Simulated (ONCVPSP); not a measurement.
# Ni, ONCV: a sweep of the fcfact, part 2 of 2

Aim: generate and test one potential in full, then change the fcfact and see what happens to hardness, ghosts and transferability.

ONCVPSP 4.0.1; first potential PW91, scalar-relativistic. The steps go on from the part before.

## (6) Changed: fcfact = 3.1

Contents of Ni.dat:

```
# ATOM AND REFERENCE CONFIGURATION
# atsym  z   nc   nv     iexc    psfile
  Ni 28.00    3    3  -109134      upf
#
#   n    l    f
    1    0    2.00
    2    0    2.00
    2    1    6.00
    3    0    2.00
    3    1    6.00
    3    2    8.00
#
# PSEUDOPOTENTIAL AND OPTIMIZATION
# lmax
    3
#
#   l,   rc,      ep,       ncon, nbas, qcut
    0    0.90    0.00    4    8   10.20
    1    0.80    0.00    4    7   11.90
    2    0.75    0.00    4    9   13.80
    3    0.75    0.09    4    8   15.00
#
# LOCAL POTENTIAL
# lloc, lpopt,  rc(5),   dvloc0
    4    3    0.70    6.00
#
# VANDERBILT-KLEINMAN-BYLANDER PROJECTORs
# l, nproj, debl
    0    3    2.40
    1    2    1.80
    2    2    1.90
    3    1    3.70
#
# MODEL CORE CHARGE
# icmod, fcfact, rcfact
    3    3.10    1.10
#
# LOG DERIVATIVE ANALYSIS
# epsh1, epsh2, depsh
   -6.00    5.00    0.04
#
# OUTPUT GRID
# rlmax, drl
    6.00    0.01
#
# TEST CONFIGURATIONS
# ncnf
    4
# nvcnf
#   n    l    f
    4
    3    0    2.00
    3    1    6.00
    3    2    8.00
    4    0    2.00
#
    4
    3    0    2.00
    3    1    6.00
    3    2    8.00
    4    0    1.00
#
    3
    3    0    2.00
    3    1    6.00
    3    2    7.00
#
    3
    3    0    2.00
    3    1    6.00
    3    2    9.00
#
```

On the command line:

```bash
$ oncvpsp.x < Ni.dat > Ni.out
```

Output in Ni.out (without the consistency checks and plot data):

```text
ONCVPSP  (Optimized Norm-Conservinng Vanderbilt PSeudopotential)
scalar-relativistic version 4.0.1

[... all-electron levels as in step 2 ...]

Begin loop to  construct optimized pseudo wave functions
and semi-local pseudopoentials for all angular momenta

WARNING wellstate: negative energy specified for n= 4 l=  0
WARNING scattering state with energy  0.25000000
WARNING will be used for the first projector

   Wellstate for l =  0  n =  5
     eigenvalue =   0.2500
     asymptotic potential =   0.7500
     half-point radius =  3.1140

   Wellstate for l =  0  n =  6
     eigenvalue =   2.6500
     asymptotic potential =   3.1500
     half-point radius =  2.7548

Calculating optimized projector #   1

 for l=   0

    Fraction of norm inside rc  0.754345
    Optimizing pswf for qcut=  10.18 a_B^-1,  ecut=  51.82 Ha
    Residual kinetic energy error=  9.97D-04 Ha

    Energy error per electron        Cutoff
         Ha          eV             Ha
         0.01000     0.27211       40.45
         0.00100     0.02721       52.50
         0.00010     0.00272      194.56
         0.00001     0.00027      234.59

Calculating optimized projector #   2

 for l=   0

    Fraction of norm inside rc  0.020994
    Optimizing pswf for qcut=  10.18 a_B^-1,  ecut=  51.82 Ha
    Residual kinetic energy error=  1.57D-04 Ha

    Energy error per electron        Cutoff
         Ha          eV             Ha
         0.01000     0.27211       27.59
         0.00100     0.02721       42.65
         0.00010     0.00272       54.54
         0.00001     0.00027      133.41

Calculating optimized projector #   3

 for l=   0

    Fraction of norm inside rc  0.018018
    Optimizing pswf for qcut=  10.18 a_B^-1,  ecut=  51.82 Ha
    Residual kinetic energy error=  2.75D-04 Ha

    Energy error per electron        Cutoff
         Ha          eV             Ha
         0.01000     0.27211       30.71
         0.00100     0.02721       45.44
         0.00010     0.00272       58.94
         0.00001     0.00027      137.00

WARNING wellstate: negative energy specified for n= 4 l=  1
WARNING scattering state with energy  0.25000000
WARNING will be used for the first projector

   Wellstate for l =  1  n =  5
     eigenvalue =   0.2500
     asymptotic potential =   0.7500
     half-point radius =  4.0919

Calculating optimized projector #   1

 for l=   1

    Fraction of norm inside rc  0.586061
    Optimizing pswf for qcut=  11.89 a_B^-1,  ecut=  70.70 Ha
    Residual kinetic energy error=  4.87D-04 Ha

    Energy error per electron        Cutoff
         Ha          eV             Ha
         0.01000     0.27211       30.21
         0.00100     0.02721       61.48
         0.00010     0.00272      185.82
         0.00001     0.00027      234.52

Calculating optimized projector #   2

 for l=   1

    Fraction of norm inside rc  0.023227
    Optimizing pswf for qcut=  11.89 a_B^-1,  ecut=  70.70 Ha
    Residual kinetic energy error=  3.94D-05 Ha

    Energy error per electron        Cutoff
         Ha          eV             Ha
         0.01000     0.27211       21.85
         0.00100     0.02721       31.01
         0.00010     0.00272       60.47
         0.00001     0.00027      113.11

   Wellstate for l =  2  n =  4
     eigenvalue =   0.8538
     asymptotic potential =   1.3538
     half-point radius =  1.8504

Calculating optimized projector #   1

 for l=   2

    Fraction of norm inside rc  0.413887
    Optimizing pswf for qcut=  13.81 a_B^-1,  ecut=  95.41 Ha
    Residual kinetic energy error=  6.90D-03 Ha

    Energy error per electron        Cutoff
         Ha          eV             Ha
         0.01000     0.27211       91.31
         0.00100     0.02721      353.88
         0.00010     0.00272      552.27
         0.00001     0.00027      719.18

Calculating optimized projector #   2

 for l=   2

    Fraction of norm inside rc  0.061884
    Optimizing pswf for qcut=  13.81 a_B^-1,  ecut=  95.41 Ha
    Residual kinetic energy error=  1.75D-03 Ha

    Energy error per electron        Cutoff
         Ha          eV             Ha
         0.01000     0.27211       79.03
         0.00100     0.02721      101.11
         0.00010     0.00272      254.56
         0.00001     0.00027      671.22

   Wellstate for l =  3  n =  4
     eigenvalue =   0.0900
     asymptotic potential =   0.5900
     half-point radius =  5.7898

Calculating optimized projector #   1

 for l=   3

    Fraction of norm inside rc  0.000084
    Optimizing pswf for qcut=  14.98 a_B^-1,  ecut= 112.26 Ha
    Residual kinetic energy error=  6.72D-08 Ha

    Energy error per electron        Cutoff
         Ha          eV             Ha
         0.01000     0.27211        2.74
         0.00100     0.02721        8.14
         0.00010     0.00272       25.15
         0.00001     0.00027       53.02

Construct Vanderbilt / Kleinmman-Bylander projectors

B matrix Hermiticity error, ll=   0
   1   2   -5.5508E-04
   1   3    8.2112E-04
   2   3    6.4472E-05

  Orthonormal projector coefficients  7.0219E+01  1.7622E+01  3.5181E+00

B matrix Hermiticity error, ll=   1
   1   2   -3.7180E-04

  Orthonormal projector coefficients  5.2798E+00  1.1388E+00

B matrix Hermiticity error, ll=   2
   1   2    2.2729E-04

  Orthonormal projector coefficients -4.1439E+01 -1.3409E+01

Model core correction analysis
  based on d2Exc/dn_idn_j

d2excae - all-electron derivatives

   -4.313336D-02   -4.002471D-02   -2.997181D-02
   -4.002491D-02   -3.839194D-02   -2.956910D-02
   -2.997218D-02   -2.956929D-02   -2.791675D-02

d2excps - pseudofunction derivatives with no core correction

   -4.361521D-02   -4.119129D-02   -3.330214D-02
   -4.119139D-02   -3.945040D-02   -3.272088D-02
   -3.330249D-02   -3.272102D-02   -3.026425D-02

rms 2nd derivative error    2.395230E-03

rmatch, rhocmatch    0.3646   70.2034

Teter function model core charge with specified parameters

d2excps - pseudofunction derivatives with core correction

   -4.227612D-02   -4.045905D-02   -3.292675D-02
   -4.045914D-02   -3.910431D-02   -3.255714D-02
   -3.292699D-02   -3.255729D-02   -3.020281D-02

rms 2nd derivative error    2.164480E-03

Pseudoatom total energy -168.653112

Diagnostic tests using Vanderbilt-Kleinman-Bylander pseudopotentials
  1 or more projectors used as specified by nproj input data

   l    rcore       rmatch      e in        delta e   norm test  slope test

   0   0.9052219   0.9327064  -4.8059146  -0.0000452   1.0002240   1.0002582
   0   0.9052219   0.9327064   0.2500000   0.0000539   1.0006041   1.0006041
   0   0.9052219   0.9327064   2.6500000   0.0001652   1.0007097   1.0007097

   1   0.8031477   0.8275330  -3.3507123  -0.0000596   1.0002081   1.0002931
   1   0.8031477   0.8275330   0.2500000   0.0000657   1.0005162   1.0005162

   2   0.7519997   0.7748320  -1.0462278   0.0000599   1.0001589   1.0001132
   2   0.7519997   0.7748320   0.8537722   0.0000149   1.0004225   1.0004225

   3   0.7519997   0.7748320   0.0900000   0.0005826   1.0000110   1.0000110

 Testing for bound ghosts
   n   l    E NL Schr. Eq   E Basis Diag.   E Cutoff

   1   0       -4.805960       -4.805638    425.68

   2   1       -3.350772       -3.345071    343.80

   3   2       -1.046168       -0.966842    782.10

   4   3       -0.132158        2.439157    515.55

 Testing for highly-localized positive-energy ghosts
       l    <radius>/rc     E Basis Diag.   E Cutoff

Test configuration 0

   n   l     f        eae           eps        diff
   1   0  2.0000 -302.58971978
   2   0  2.0000  -36.80236754
   2   1  6.0000  -31.77055587
   3   0  2.0000   -4.80591465   -4.80595987   -4.52D-05
   3   1  6.0000   -3.35071227   -3.35077184   -5.96D-05
   3   2  8.0000   -1.04622779   -1.04616791    5.99D-05

    Total energies and differences
      AE_ref= -1.51993662D+03  AE_tst= -1.51993662D+03  dif=  0.00D+00
      PS_ref= -1.68653112D+02  PS_tst= -1.68653112D+02  dif=  3.98D-13
      PSP excitation error= -3.98D-13

Test configuration 1

   n   l     f        eae           eps        diff
   1   0  2.0000 -301.85856768
   2   0  2.0000  -36.08972334
   2   1  6.0000  -31.05636345
   3   0  2.0000   -4.08134330   -4.08180237   -4.59D-04
   3   1  6.0000   -2.62532821   -2.62581658   -4.88D-04
   3   2  8.0000   -0.32905494   -0.32887829    1.77D-04
   4   0  2.0000   -0.20964523   -0.20967609   -3.09D-05

    Total energies and differences
      AE_ref= -1.51993662D+03  AE_tst= -1.52092156D+03  dif= -9.85D-01
      PS_ref= -1.68653112D+02  PS_tst= -1.69638186D+02  dif= -9.85D-01
      PSP excitation error=  1.35D-04

Test configuration 2

   n   l     f        eae           eps        diff
   1   0  2.0000 -302.19600430
   2   0  2.0000  -36.41981916
   2   1  6.0000  -31.38707705
   3   0  2.0000   -4.41685197   -4.41713758   -2.86D-04
   3   1  6.0000   -2.96135170   -2.96166616   -3.14D-04
   3   2  8.0000   -0.66237965   -0.66225141    1.28D-04
   4   0  1.0000   -0.48698835   -0.48701284   -2.45D-05

    Total energies and differences
      AE_ref= -1.51993662D+03  AE_tst= -1.52057644D+03  dif= -6.40D-01
      PS_ref= -1.68653112D+02  PS_tst= -1.69292999D+02  dif= -6.40D-01
      PSP excitation error=  6.89D-05

Test configuration 3

   n   l     f        eae           eps        diff
   1   0  2.0000 -303.34227201
   2   0  2.0000  -37.57595594
   2   1  6.0000  -32.54216444
   3   0  2.0000   -5.53535616   -5.53618034   -8.24D-04
   3   1  6.0000   -4.07186066   -4.07249518   -6.35D-04
   3   2  7.0000   -1.73386856   -1.73349287    3.76D-04

    Total energies and differences
      AE_ref= -1.51993662D+03  AE_tst= -1.51855568D+03  dif=  1.38D+00
      PS_ref= -1.68653112D+02  PS_tst= -1.67272268D+02  dif=  1.38D+00
      PSP excitation error=  1.01D-04

Test configuration 4

   n   l     f        eae           eps        diff
   1   0  2.0000 -301.98278723
   2   0  2.0000  -36.18265091
   2   1  6.0000  -31.15227005
   3   0  2.0000   -4.20191669   -4.20160372    3.13D-04
   3   1  6.0000   -2.75197869   -2.75166820    3.10D-04
   3   2  9.0000   -0.47957504   -0.47954206    3.30D-05

    Total energies and differences
      AE_ref= -1.51993662D+03  AE_tst= -1.52068818D+03  dif= -7.52D-01
      PS_ref= -1.68653112D+02  PS_tst= -1.69404667D+02  dif= -7.52D-01
      PSP excitation error= -2.31D-06
```

Wall time 6.3 s (1 thread, shared host).

The projector energies used in the s channel were -4.806, 0.250, 2.650 Ha; the program set a typed value aside. The projector energies used in the p channel were -3.351, 0.250 Ha; the program set a typed value aside.

Excitation and ionisation energies from 3s2 3p6 3d8, with the error of the potential.

| valence configuration | charge | ΔE all-electron (eV) | error AE − PS (meV) |
| --- | --- | --- | --- |
| 3s2 3p6 3d8 4s2 | 0 | -26.802 | +3.7 |
| 3s2 3p6 3d8 4s1 | +1 | -17.410 | +1.9 |
| 3s2 3p6 3d7 | +3 | 37.577 | +2.7 |
| 3s2 3p6 3d9 | +1 | -20.451 | -0.1 |

With this change the loose cutoff stays at 354 Ha, the largest test error goes from +3.6 to +3.7 meV and there is no bound ghost. The cutoff and ghost tests hold the potential at its reference, so a core or compensation setting can't move them.

## (7) All runs side by side

The summary covers parts 1 to 2.

Cutoffs, loose and tight: the cutoffs (Ha) at which the residual kinetic energy of the hardest occupied pseudo-wave falls to 1 and 0.1 mHa per electron; empty and scattering waves don't count. The number of plane waves in a given cell goes as the cutoff to the power 3/2; it is given for the loose cutoff, relative to the first potential. Test errors are all-electron less pseudo. The phase difference is the largest within 0.5 Ha of zero, over the channels with partial waves.

| fcfact | outcome | cutoff, loose | cutoff, tight | plane waves, relative | bound ghosts | largest test error (meV) | phase difference near zero (rad) |
| --- | --- | --- | --- | --- | --- | --- | --- |
| 2.2 (first) | generated | 354 Ha | 552 Ha | 1.00 | none | +3.6 | 0.000 |
| 3.1 | generated | 354 Ha | 552 Ha | 1.00 | none | +3.7 | 0.000 |

What this shows: The loose cutoff is 354 Ha at 2.2 and 354 Ha at 3.1. The largest test error is 3.6 meV at 2.2 and 3.7 meV at 3.1. The cutoffs concern the waves at a fixed potential, which this setting can't move; it bears on the density and its cutoff, which were not tested.

The first potential by itself. By total energies transferability is very good: the largest error is 3.6 meV on 26.8 eV, for 3s2 3p6 3d8 4s2. It counts as very hard, with 354 Ha needed at the looser tolerance. At the looser tolerance the 3d wave is the slowest; 3p needs 61 Ha. No bound ghost shows below the valence levels.
